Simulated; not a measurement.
# HfAu: the cost of one run

Method: DFT PBE, scalar-relativistic, plane waves, PAW.

## 1. Starting point

The structure is tetragonal, space group P4/nmm (No. 129). Conventional cell: a = 3.484 Å, b = 3.484 Å, c = 6.321 Å, α = 90.00°, β = 90.00°, γ = 90.00°. Around Hf (site symmetry 4mm) lie 5 Au at 2.84 to 3.03 Å and 4 Hf at 3.10 Å. Around Au (site symmetry 4mm) lie 5 Hf at 2.84 to 3.03 Å and 4 Au at 2.95 Å.

As a file:

```cif
data_structure
_symmetry_space_group_name_H-M 'P4/nmm:1'
_symmetry_Int_Tables_number 129
_cell_length_a 3.4839
_cell_length_b 3.4839
_cell_length_c 6.3205
_cell_angle_alpha 90.000
_cell_angle_beta 90.000
_cell_angle_gamma 90.000
_cell_volume 76.71
loop_
_atom_site_label
_atom_site_type_symbol
_atom_site_symmetry_multiplicity
_atom_site_Wyckoff_symbol
_atom_site_fract_x
_atom_site_fract_y
_atom_site_fract_z
_atom_site_occupancy
Hf1 Hf 2 c 0.00000 0.50000 0.85158 1
Au1 Au 2 c 0.00000 0.50000 0.37143 1
```

The structure comes from the Materials Project (structure only).

## 2. Ground state at the listed geometry

File input.yaml:

```yaml
crystal:
  lattice:
    - [3.48386256, 0.0, 0.0]
    - [0.0, 3.48386256, 0.0]
    - [0.0, 0.0, 6.32052212]
  atoms:
    - { symbol: Hf, position: [0.0, 0.5, 0.85157968] }
    - { symbol: Hf, position: [0.5, 0.0, 0.14842032] }
    - { symbol: Au, position: [0.0, 0.5, 0.37143359] }
    - { symbol: Au, position: [0.5, 0.0, 0.62856641] }
basis:
  ecutwfc: 500
  fft_grid_basis: typed
kpoints:
  mp_grid: { grid: [10, 10, 6] }
hamiltonian:
  xc: pbe
scf:
  occupations: { method: gaussian, width: 0.05 }
output:
  forces: true
  stress: true
  eigenvalues: true
  bader: true
  write_density: true
  volumetric_format: npy
  elf: true
```

Started as:

```
dft run input.yaml --threads 1 --pin off --max-ram 2560MiB --backend cpu --events-out ev --progress --plain --runs-dir out
```

**Question.** How long does this run take on 1 thread of AMD EPYC 7R43 (Zen 3), shared host, and how much memory does it need?

About 81 s, with a peak of 0.62 GiB.
